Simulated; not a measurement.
**Monolayer SnO (puckered type, a generated structure) with one N in place of O in a 2 × 2 cell: simulated STM**

Aim: relax monolayer SnO (puckered type, a generated structure) with one N in place of O in a 2 × 2 cell, then simulate its STM images at several biases.

Computed with an electronic-structure code (DFT PBE+D3(BJ), scalar-relativistic, plane waves, PAW, unless a step's input says otherwise).

## (1) The structure to begin with

The structure is orthorhombic, space group Pmn2_1 (No. 31). Conventional cell: a = 3.212 Å, b = 19.387 Å, c = 3.580 Å, α = 90.00°, β = 90.00°, γ = 90.00°. Sn (site symmetry m) is surrounded by 3 O at 2.18 to 2.26 Å. Around O (site symmetry m) lie 3 Sn at 2.18 to 2.26 Å.

Structure file:

```cif
data_structure
_symmetry_space_group_name_H-M 'P 1'
_symmetry_Int_Tables_number 1
_cell_length_a 3.5805
_cell_length_b 3.2116
_cell_length_c 19.3870
_cell_angle_alpha 90.000
_cell_angle_beta 90.000
_cell_angle_gamma 90.000
_cell_volume 222.93
loop_
_atom_site_label
_atom_site_type_symbol
_atom_site_fract_x
_atom_site_fract_y
_atom_site_fract_z
_atom_site_occupancy
Sn1 Sn 0.06000 0.25000 0.56156 1
Sn2 Sn 0.56000 0.75000 0.43844 1
O1 O 0.50000 0.75000 0.55037 1
O2 O 0.00000 0.25000 0.44963 1
```

Free-standing sheet.

## (2) Relaxing the sheet and its cell in the plane

input.yaml

```yaml
crystal:
  lattice:
    - [3.5805, 0.0, 0.0]
    - [0.0, 3.2116, 0.0]
    - [0.0, 0.0, 19.3870000705]
  atoms:
    - { symbol: Sn, position: [0.06, 0.25, 0.561561873] }
    - { symbol: Sn, position: [0.56, 0.75, 0.438438127] }
    - { symbol: O, position: [0.5, 0.75, 0.5503688032] }
    - { symbol: O, position: [0.0, 0.25, 0.4496311968] }
basis:
  ecutwfc: 420.0
  fft_grid_basis: typed
kpoints:
  mp_grid: { grid: [9, 10, 1] }
hamiltonian:
  xc: pbe
  dispersion: d3bj
  pseudopotentials: { kind: paw }
scf:
  occupations: { method: gaussian, width: 0.05 }
output:
  forces: true
  eigenvalues: true
  stress: true
efield:
  axis: 3
  dipole_correction: true
  ramp_width: 0.04
relax:
  adjacent_minimum: "off"
  f_tol: 0.02
  max_steps: 60
  cell: { fix: [c, alpha, beta], stress_tol: 0.05 }
```

Command:

```sh
> dft run input.yaml --threads 4 --pin off --max-ram 8847MiB --backend cpu --events-out ev --progress --plain --runs-dir out
```

Log:

```text
Warning: RAYON_NUM_THREADS=4 ignored (pool sized by the plan → 4); use --threads N
Engine: dft, aarch64-unknown-linux-gnu
Pseudopotentials: kind: paw
Pseudopotential: Sn, paw, valence charge 14, recommended cutoff 420 eV (normal), Sn.paw
Pseudopotential: O, paw, valence charge 6, recommended cutoff 420 eV (normal), O.paw
Functional definition: PBE
  parameter kappa = 0.804
  parameter beta = 0.06672455060314922
  exchange = pbe_x(kappa = kappa, mu = beta*pi^2/3)
  correlation = pbe_c(beta = beta)
Crystal: 4 atoms, lattice volume = 222.934 Å³
Basis set: ecut = 420 eV, 4301 PW (Γ), exchange–correlation on 48×48×270 points (8 copies of the dense FFT grid, shifted against one another)
Bands: 24, of which v1, the nominal top of the filled ones, is band 20 counted from 1 (19 counted from 0)
Symmetry: 2 space group operations
k-points: 30 of 90 (time reversal used)
Non-local potential: Sn, projectors of the file, l = 0: 2, l = 1: 2, l = 2: 2, l = 3: 2
Non-local potential: O, projectors of the file, l = 0: 2, l = 1: 2, l = 2: 1
PAW form: soft (Blöchl's): semilocal exchange-correlation on the pseudo side does not see the compensation charge
PAW one-centre angular grid: Sn, 590 points (default); XC on 64 Gauss nodes
PAW one-centre angular grid: O, 110 points (default); XC on 64 Gauss nodes
Initial density: superposition of atomic densities (neutral atoms: chi_scale 0, normalization atom), corrected by the library's trained network
Initial wavefunctions: pseudopotential atomic-orbital guess
Functional: x = pbe(κ = 0.804, μ = 0.2195149727645171), c = pbe(β = 0.06672455060314922)
SCF iter   1: F=—  HF=-13182.701473 eV  |F-HF|=—  |Δ(HF+E_count)|=         —  Δρ=1.78e-3  dr2=8.84e-3  ethr=1.77e-3  p=0.000 e·Å  D=9.00e-14 V/Å  ΔV_dip=-0.00 eV  dr2_dipole=2.73e-8  V_vac-E_F(+/−)=4.32/4.32 eV  ⟨swp⟩=8.9  Hψ=4166  notcnv=0
efield: sawtooth ramp at fractional position 0.9800 (placed from the atoms, in the widest stretch of the axis that holds none; the zero of the levels goes with the place), width 0.0400; the density the first Hamiltonian is built on has a dipole p = 0.000 e·Å; the dipole correction subtracts the counter field D = 9.00e-14 V/Å, which shifts the + side's vacuum level by -0.00 eV against the − side's; the planar-averaged density in the ramp window peaks in size at 9.6e-6 e/Å³
preconditioner: auto → Resta (q_TF=auto, 2.049 Å⁻¹)  ε∞=1.8  [insulator: Δε(μ)=1.038 eV  Ē_g=17.873 eV  σ=0.050 eV  W_gap=1.00  n_scr=32 (ndim 8)  ℏωp=15.7 eV  f_vac=0.675  D(μ)=0.00/eV (n_scr^D=0)  ε∞_Penn≈1.8  vacuum switching on, ρ_ref=2.3e-2 e/Å³]
SCF iter   2: F=—  HF=-13182.700272 eV  |F-HF|=—  |Δ(HF+E_count)|=   1.20e-3  Δρ=9.80e-4  dr2=2.48e-3  ethr=2.21e-5  p=0.000 e·Å  D=6.36e-5 V/Å  ΔV_dip=-0.00 eV  dr2_dipole=1.09e-7  V_vac-E_F(+/−)=4.32/4.32 eV  ⟨swp⟩=2.8  Hψ=1727  notcnv=0
SCF iter   3: F=—  HF=-13182.700176 eV  |F-HF|=—  |Δ(HF+E_count)|=   9.60e-5  Δρ=5.75e-4  dr2=6.94e-4  ethr=6.19e-6  p=-0.000 e·Å  D=-5.16e-5 V/Å  ΔV_dip=0.00 eV  dr2_dipole=1.10e-7  V_vac-E_F(+/−)=4.26/4.26 eV  ⟨swp⟩=2.0  Hψ=999  notcnv=0
SCF iter   4: F=—  HF=-13182.700224 eV  |F-HF|=—  |Δ(HF+E_count)|=   4.77e-5  Δρ=1.56e-4  dr2=4.42e-5  ethr=1.74e-6  p=0.000 e·Å  D=5.09e-5 V/Å  ΔV_dip=-0.00 eV  dr2_dipole=1.12e-7  V_vac-E_F(+/−)=4.24/4.25 eV  ⟨swp⟩=2.0  Hψ=1007  notcnv=0
SCF iter   5: F=—  HF=-13182.700309 eV  |F-HF|=—  |Δ(HF+E_count)|=   8.54e-5  Δρ=5.55e-5  dr2=5.19e-6  ethr=1.11e-7  p=-0.000 e·Å  D=-6.16e-5 V/Å  ΔV_dip=0.00 eV  dr2_dipole=1.62e-7  V_vac-E_F(+/−)=4.24/4.24 eV  ⟨swp⟩=3.0  Hψ=1537  notcnv=0
SCF iter   6: F=—  HF=-13182.700316 eV  |F-HF|=—  |Δ(HF+E_count)|=   7.13e-6  Δρ=5.33e-5  dr2=1.18e-5  ethr=1.30e-8  p=0.000 e·Å  D=2.12e-4 V/Å  ΔV_dip=-0.00 eV  dr2_dipole=1.92e-6  V_vac-E_F(+/−)=4.24/4.24 eV  ⟨swp⟩=2.3  Hψ=1203  notcnv=0  recentre
SCF iter   7: F=—  HF=-13182.700315 eV  |F-HF|=—  |Δ(HF+E_count)|=   1.66e-6  Δρ=9.70e-6  dr2=1.79e-7  ethr=1.30e-8  p=-0.000 e·Å  D=-1.32e-5 V/Å  ΔV_dip=0.00 eV  dr2_dipole=6.95e-9  V_vac-E_F(+/−)=4.24/4.24 eV  ⟨swp⟩=2.0  Hψ=899  notcnv=0
SCF iter   8: F=-13182.700315 eV  HF=-13182.700315 eV  |F-HF|=2.10e-8  |Δ(HF+E_count)|=   1.59e-7  Δρ=3.24e-6  dr2=1.76e-8  ethr=2.50e-10  p=0.000 e·Å  D=1.35e-7 V/Å  ΔV_dip=-0.00 eV  dr2_dipole=1.96e-11  V_vac-E_F(+/−)=4.24/4.24 eV  ⟨swp⟩=8.8  Hψ=3647  notcnv=0
SCF 1 converged in 8 iterations: F = -13182.700315 eV  dr2 = 1.76e-8
relax step   1: F+E_penalty+E_count = -13182.70031485 eV  Δ(F+E_penalty+E_count) = +0.000e0 eV  max|allowed force component| = 1.928e0 eV/Å  Δτ_max = 0.0000 Å  P = +3.189 GPa  Ω = 222.934 Å³  fix = [c, alpha, beta]  reactions: c +1.499 GPa; beta +0.000 GPa/rad  (8 SCF iters, dr2 threshold 1.00e-7 eV, accepted)
[... from here on, the SCF cycles and remarks between the steps are left out ...]
relax step   2: F+E_penalty+E_count = -13183.38756854 eV  Δ(F+E_penalty+E_count) = -6.873e-1 eV  max|allowed force component| = 5.950e-1 eV/Å  Δτ_max = 0.1949 Å  P = -1.015 GPa  Ω = 230.180 Å³  energy of the carried Pulay correction = -6.130e-3 eV  fix = [c, alpha, beta]  reactions: c -1.686 GPa; beta -0.000 GPa/rad  (7 SCF iters, dr2 threshold 4.00e-7 eV, accepted)
relax step   3: F+E_penalty+E_count = -13183.46782957 eV  Δ(F+E_penalty+E_count) = -8.026e-2 eV  max|allowed force component| = 3.972e-1 eV/Å  Δτ_max = 0.0223 Å  P = -0.713 GPa  Ω = 229.383 Å³  energy of the carried Pulay correction = -5.466e-3 eV  fix = [c, alpha, beta]  reactions: c -1.146 GPa; beta -0.000 GPa/rad  (6 SCF iters, dr2 threshold 4.00e-7 eV, accepted)
relax step   4: F+E_penalty+E_count = -13183.55576610 eV  Δ(F+E_penalty+E_count) = -8.794e-2 eV  max|allowed force component| = 3.243e-1 eV/Å  Δτ_max = 0.0889 Å  P = -0.565 GPa  Ω = 235.127 Å³  energy of the carried Pulay correction = -1.020e-2 eV  fix = [c, alpha, beta]  reactions: c -0.660 GPa; beta -0.000 GPa/rad  (7 SCF iters, dr2 threshold 4.00e-7 eV, accepted)
relax step   5: F+E_penalty+E_count = -13183.60933832 eV  Δ(F+E_penalty+E_count) = -5.357e-2 eV  max|allowed force component| = 1.666e-1 eV/Å  Δτ_max = 0.0979 Å  P = +0.275 GPa  Ω = 241.227 Å³  energy of the carried Pulay correction = -1.511e-2 eV  fix = [c, alpha, beta]  reactions: c +0.286 GPa; beta +0.000 GPa/rad  (7 SCF iters, dr2 threshold 4.00e-7 eV, accepted)
relax step   6: F+E_penalty+E_count = -13183.61090219 eV  Δ(F+E_penalty+E_count) = -1.564e-3 eV  max|allowed force component| = 1.479e-2 eV/Å  Δτ_max = 0.0173 Å  P = -0.073 GPa  Ω = 245.690 Å³  energy of the carried Pulay correction = -1.862e-2 eV  fix = [c, alpha, beta]  reactions: c -0.110 GPa; beta +0.000 GPa/rad  (6 SCF iters, dr2 threshold 4.00e-7 eV, accepted)
relax step   7: F+E_penalty+E_count = -13183.61124807 eV  Δ(F+E_penalty+E_count) = -3.459e-4 eV  max|allowed force component| = 3.861e-3 eV/Å  Δτ_max = 0.0012 Å  P = -0.032 GPa  Ω = 245.796 Å³  energy of the carried Pulay correction = -1.870e-2 eV  fix = [c, alpha, beta]  reactions: c -0.099 GPa; beta -0.000 GPa/rad  (6 SCF iters, dr2 threshold 3.78e-8 eV, accepted)
relax step   8: F+E_penalty+E_count = -13183.64447402 eV  Δ(F+E_penalty+E_count) = -3.323e-2 eV  max|allowed force component| = 5.411e-3 eV/Å  Δτ_max = 0.0000 Å  P = +0.146 GPa  Ω = 245.796 Å³  fix = [c, alpha, beta]  reactions: c -0.013 GPa; beta -0.000 GPa/rad  stress off target by 2.33e-1 GPa on what of the cell is left free  SCF on the basis re-selected at this cell (its energy is not comparable with the rows above)  (8 SCF iters)
relax step   9: F+E_penalty+E_count = -13183.64533819 eV  Δ(F+E_penalty+E_count) = -8.642e-4 eV  max|allowed force component| = 9.790e-3 eV/Å  Δτ_max = 0.0161 Å  P = +0.046 GPa  Ω = 250.284 Å³  energy of the carried Pulay correction = -3.652e-3 eV  fix = [c, alpha, beta]  reactions: c -0.017 GPa; beta +0.000 GPa/rad  (6 SCF iters, dr2 threshold 1.35e-7 eV, accepted)
relax step  10: F+E_penalty+E_count = -13183.64349961 eV  Δ(F+E_penalty+E_count) = +1.839e-3 eV  max|allowed force component| = 9.856e-3 eV/Å  Δτ_max = 0.0113 Å  P = +0.000 GPa  Ω = 253.705 Å³  energy of the carried Pulay correction = -6.688e-3 eV  fix = [c, alpha, beta]  reactions: c -0.007 GPa; beta -0.000 GPa/rad  (6 SCF iters, dr2 threshold 2.60e-8 eV, accepted)
relax step  11: F+E_penalty+E_count = -13183.64306226 eV  Δ(F+E_penalty+E_count) = +4.374e-4 eV  max|allowed force component| = 1.854e-2 eV/Å  Δτ_max = 0.0059 Å  P = -0.011 GPa  Ω = 254.127 Å³  energy of the carried Pulay correction = -7.076e-3 eV  fix = [c, alpha, beta]  reactions: c -0.015 GPa; beta +0.000 GPa/rad  (9 SCF iters, accepted)
relax step  12: F+E_penalty+E_count = -13183.65149001 eV  Δ(F+E_penalty+E_count) = -8.428e-3 eV  max|allowed force component| = 1.896e-2 eV/Å  Δτ_max = 0.0000 Å  P = +0.007 GPa  Ω = 254.127 Å³  fix = [c, alpha, beta]  reactions: c -0.020 GPa; beta +0.000 GPa/rad  stress off target by 4.95e-2 GPa on what of the cell is left free  SCF on the basis re-selected at this cell (its energy is not comparable with the rows above)  (7 SCF iters)
basis re-selected at this cell: Δ(F+E_penalty+E_count) = -8.428e-3 eV, ΔP = +0.018 GPa vs the last step (what re-selecting the basis moved, of the pressure what is left beyond the Pulay correction that the steps carried, after the strain that the cell walked since its last selection, with what the two solves' SCF thresholds leave and, on support functions, any second-order correction that the steps lacked; it is no measure of the basis error at this ecutwfc). This SCF's stress stands 4.95e-2 GPa from its target on what of the cell is left free (relax.cell.stress_tol is 5.00e-2 GPa) and its largest allowed force component is 1.90e-2 eV/Å (relax.f_tol is 2.00e-2 eV/Å): within both
SCF converged after 7 iterations
an eigenvalue changed by more than its tolerance at an iteration that met the thresholds in force, so the SCF went on 1 time: the last check found none over its tolerance
Free energy (F): -13183.651490 eV
Harris-Foulkes:  -13183.651490 eV  (|F-HF|=6.31e-10)
Internal energy: -13183.651490 eV  (E = F + TS)
E sigma→0 (E₀):  -13183.651490 eV
Fermi energy:    -0.274658 eV
Dipole field:    D = -0.000016 V/Å  (p = -0.000022 e·Å, saw-weighted, corrected)
Work function:   Φ+ = 4.1064 eV   Φ− = 4.1062 eV
Levels:          The Fermi level and band energies are counted from a zero that moves with the ramp; work functions are not
--- Per-component energies (eV) ---
  E_band       = -583.289546
  E_kinetic    = 721.045958
  E_local      = -23849.199698  (includes V_loc(G=0)·N_el)
  E_nonlocal   = 31.597951
  E_hartree    = 11835.661746
  E_xc         = -912.318633
  E_vxc        = -379.394721  (∫ρ·V_xc dr)
  E_paw        = -8586.831453  (= ΣΔE_a)
  E_vpaw       = -778.667374  (= ΣTr[D̂ρ^β])
  E_aug_tail   = 0.004821  (compensation charges beyond the density's cutoff)
  E_efield     = 0.000000  (sawtooth field / dipole correction)
  E_vefield    = -0.000000  (∫n·V_field dr)
  E_ewald      = 7576.981571
  E_disp       = -0.593753  (pairwise vdW)
  E_smearing   = -0.000000  (= −TS)
  E_closure    = 0.000000  (closes the sum)
  Σ components = -13183.651490   (vs F -13183.651490, Δ=0.00e0)
--- Forces (eV/Å), atoms counted from 1 ---
  atom   1  Sn     0.00575074    -0.00000000    -0.01820376
  atom   2  Sn     0.00606745    -0.00000000     0.01895759
  atom   3  O     -0.00607818     0.00000000     0.01714456
  atom   4  O     -0.00574043     0.00000000    -0.01789906
  max |Σ_I F_I| component: 6.72e-7 eV/Å
--- Stress (GPa, compression-positive) ---
        0.049478      -0.000000      -0.000410
       -0.000000      -0.007648       0.000000
       -0.000410       0.000000      -0.020133
  P = ⅓ Tr σ = 0.0072 GPa (0.072 kbar)
--- Band table (eV; the first three rows and the last of 30) ---
  k-point 0: bands = ["-22.0967", "-21.7985", "-21.7339", "-21.6933", "-21.6697", "-21.6462", "-21.6014", "-21.5962", "-21.5621", "-21.5479", "-19.7654", "-17.9260", "-8.4743", "-5.8124", "-5.2147", "-4.8744", "-4.6637", "-3.5428", "-2.9094", "-1.8006", "2.0639", "2.1600", "3.4139", "3.8101"]
  k-point 1: bands = ["-22.0924", "-21.7895", "-21.7294", "-21.7170", "-21.6729", "-21.6462", "-21.6037", "-21.5944", "-21.5640", "-21.5608", "-19.6724", "-17.9207", "-8.4814", "-5.8862", "-5.3415", "-4.9802", "-4.5792", "-3.4168", "-2.9143", "-1.8006", "2.1926", "2.2949", "3.5916", "3.9304"]
  k-point 2: bands = ["-22.0851", "-21.8218", "-21.7273", "-21.7157", "-21.6786", "-21.6494", "-21.6133", "-21.5907", "-21.5839", "-21.5572", "-19.4227", "-17.9209", "-8.5068", "-6.3595", "-5.3186", "-5.1560", "-4.3673", "-3.2188", "-2.8354", "-1.8068", "2.3931", "2.6744", "3.6947", "3.8750"]
  k-point 29: bands = ["-22.0983", "-22.0982", "-21.7016", "-21.7015", "-21.6302", "-21.6300", "-21.6019", "-21.6018", "-21.5383", "-21.5381", "-18.2200", "-18.2199", "-8.0156", "-8.0156", "-5.0900", "-5.0897", "-4.3899", "-4.3898", "-1.7037", "-1.7033", "2.3046", "2.3048", "2.7813", "2.7817"]
--- Relaxed structure (10 steps of the walk, 10 accepted, 2 SCFs on fresh bases) ---
  F+E_penalty+E_count = -13183.65149001 eV   max|allowed force component| = 1.896e-2 eV/Å   (the final SCF, on the basis selected at the relaxed cell)
  cell:  # Å, volume = 254.1265 Å³
    - [3.8744850894143403, 0.0, -3.2029693653269964e-116]
    - [0.0, 3.383182467711139, 0.0]
    - [-1.7342820084179257e-115, 0.0, 19.3870000705]
  atoms:
    - { symbol: Sn, position: [0.1261259759546891, 0.24999999999999997, 0.5690802636750564] }
    - { symbol: Sn, position: [0.6261057823557605, 0.7499999999999998, 0.43091764015117306] }
    - { symbol: O, position: [0.4338982561310563, 0.7499999999999998, 0.5346767277274285] }
    - { symbol: O, position: [-0.06613001444150567, 0.24999999999999997, 0.46532536844634226] }
```

It took 58 s on 4 threads of Arm Neoverse V1, shared host; peak memory 0.59 GiB.

Relaxation path:

| step | energy from step 1 (eV/cell) | largest force component (eV/Å) |
| --- | --- | --- |
| 1 | 0.0000 | 1.9282 |
| 2 | -0.6873 | 0.5950 |
| 3 | -0.7675 | 0.3972 |
| 4 | -0.8555 | 0.3243 |
| 5 | -0.9090 | 0.1666 |
| 6 | -0.9106 | 0.0148 |
| 7 | -0.9109 | 0.0039 |
| 8 | -0.9442 | 0.0054 |
| 9 | -0.9450 | 0.0098 |
| 10 | -0.9432 | 0.0099 |
| 11 | -0.9427 | 0.0185 |
| 12 | -0.9512 | 0.0190 |

Step 1 is the start. Steps 8, 12 each repeat the geometry before them on a plane-wave basis chosen anew, so the energy can jump there without any move.

|  | before | after | change |
| --- | --- | --- | --- |
| a (Å) | 3.580 | 3.874 | +8.2 % |
| b (Å) | 3.212 | 3.383 | +5.3 % |
| γ (°) | 90.00 | 90.00 | +0.0 % |
| thickness between outer atoms (Å) | 2.387 | 2.679 | +12.2 % |

The cell repeats along c, and a dipole correction in the vacuum removes the field between the copies.

Read from this run: gap on the mesh 2.58 eV.

## (3) The cell for the images

N in place of O before relaxation. Its planes from the bottom up:

```csv
plane,atoms per cell,height over the lowest (Å)
1,Sn4,0.00
2,O4,0.67
3,NO3,2.01
4,Sn4,2.68
```

(Continued in part 2 of 3.)
